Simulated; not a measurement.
# C3O4: the cost of one run

Program: an electronic-structure code. Level of theory: the levels named in each step. These are calculated values, not measurements.

## 1. Starting point

Bond lengths: O1–C2 1.146 Å, C2–O3 1.142 Å, C4–O5 1.128 Å, C6–O7 1.128 Å. Angles: O1–C2–O3 179.5°.

As a file:

```xyz
7

O     0.0373    0.7546   -0.6098
C    -0.9238    1.3152   -0.8833
O    -1.8763    1.8797   -1.1615
C     0.1077    0.2595    2.0355
O     1.0812   -0.3025    2.1274
C     0.1481   -1.8980   -0.7086
O     1.2593   -2.0891   -0.6891
```

## 2. A rough first relaxation, PBE-D4/def2-SVP

This run stands in another session on the same molecule. It ended at:

```xyz
7

O     0.3106    1.1781   -1.1663
C    -0.8240    1.3651   -0.9208
O    -1.9576    1.5569   -0.6890
C     0.0805    0.4192    1.9686
O     0.7705   -0.3010    2.5243
C     0.2350   -1.9166   -0.6311
O     1.2185   -2.3823   -0.9750
```

## 3. Relaxation, PBE0-D4/def2-TZVPP

This run stands in another session on the same molecule. It ended at:

```xyz
7

O     0.3003    1.7362   -1.1758
C    -0.7524    1.3207   -0.9368
O    -1.8118    0.9173   -0.7073
C     0.2556    0.4588    2.0444
O     0.6571    0.0122    2.9932
C     0.3920   -1.7389   -1.0767
O     0.7928   -2.7868   -1.0304
```

## 4. Frequencies, PBE0-D4/def2-TZVPP

The input, input.yaml:

```yaml
crystal:
  periodic: [false, false, false]
  atoms:
    - { symbol: O, position_ang: [0.30026082, 1.73622773, -1.17575656] }
    - { symbol: C, position_ang: [-0.75239213, 1.32069894, -0.93678815] }
    - { symbol: O, position_ang: [-1.81183652, 0.91727381, -0.70730368] }
    - { symbol: C, position_ang: [0.2555828, 0.45875907, 2.04436325] }
    - { symbol: O, position_ang: [0.65705099, 0.01218574, 2.99316667] }
    - { symbol: C, position_ang: [0.39203898, -1.73894548, -1.0767122] }
    - { symbol: O, position_ang: [0.79275506, -2.78680982, -1.03036933] }
basis:
  gaussian: { orbitals: def2-TZVPP }
hamiltonian:
  xc: pbe0
  dispersion: d4
phonons: {}
```

Run with:

```console
$ dft run input.yaml --threads 4 --pin off --max-ram 10240MiB --backend cpu --events-out ev --progress --plain --runs-dir out
```

Q: Estimate wall time and peak memory on 4 threads of Intel Xeon 6975P-C (Granite Rapids), shared host.

About 41 s, with a peak of 0.5 GiB.
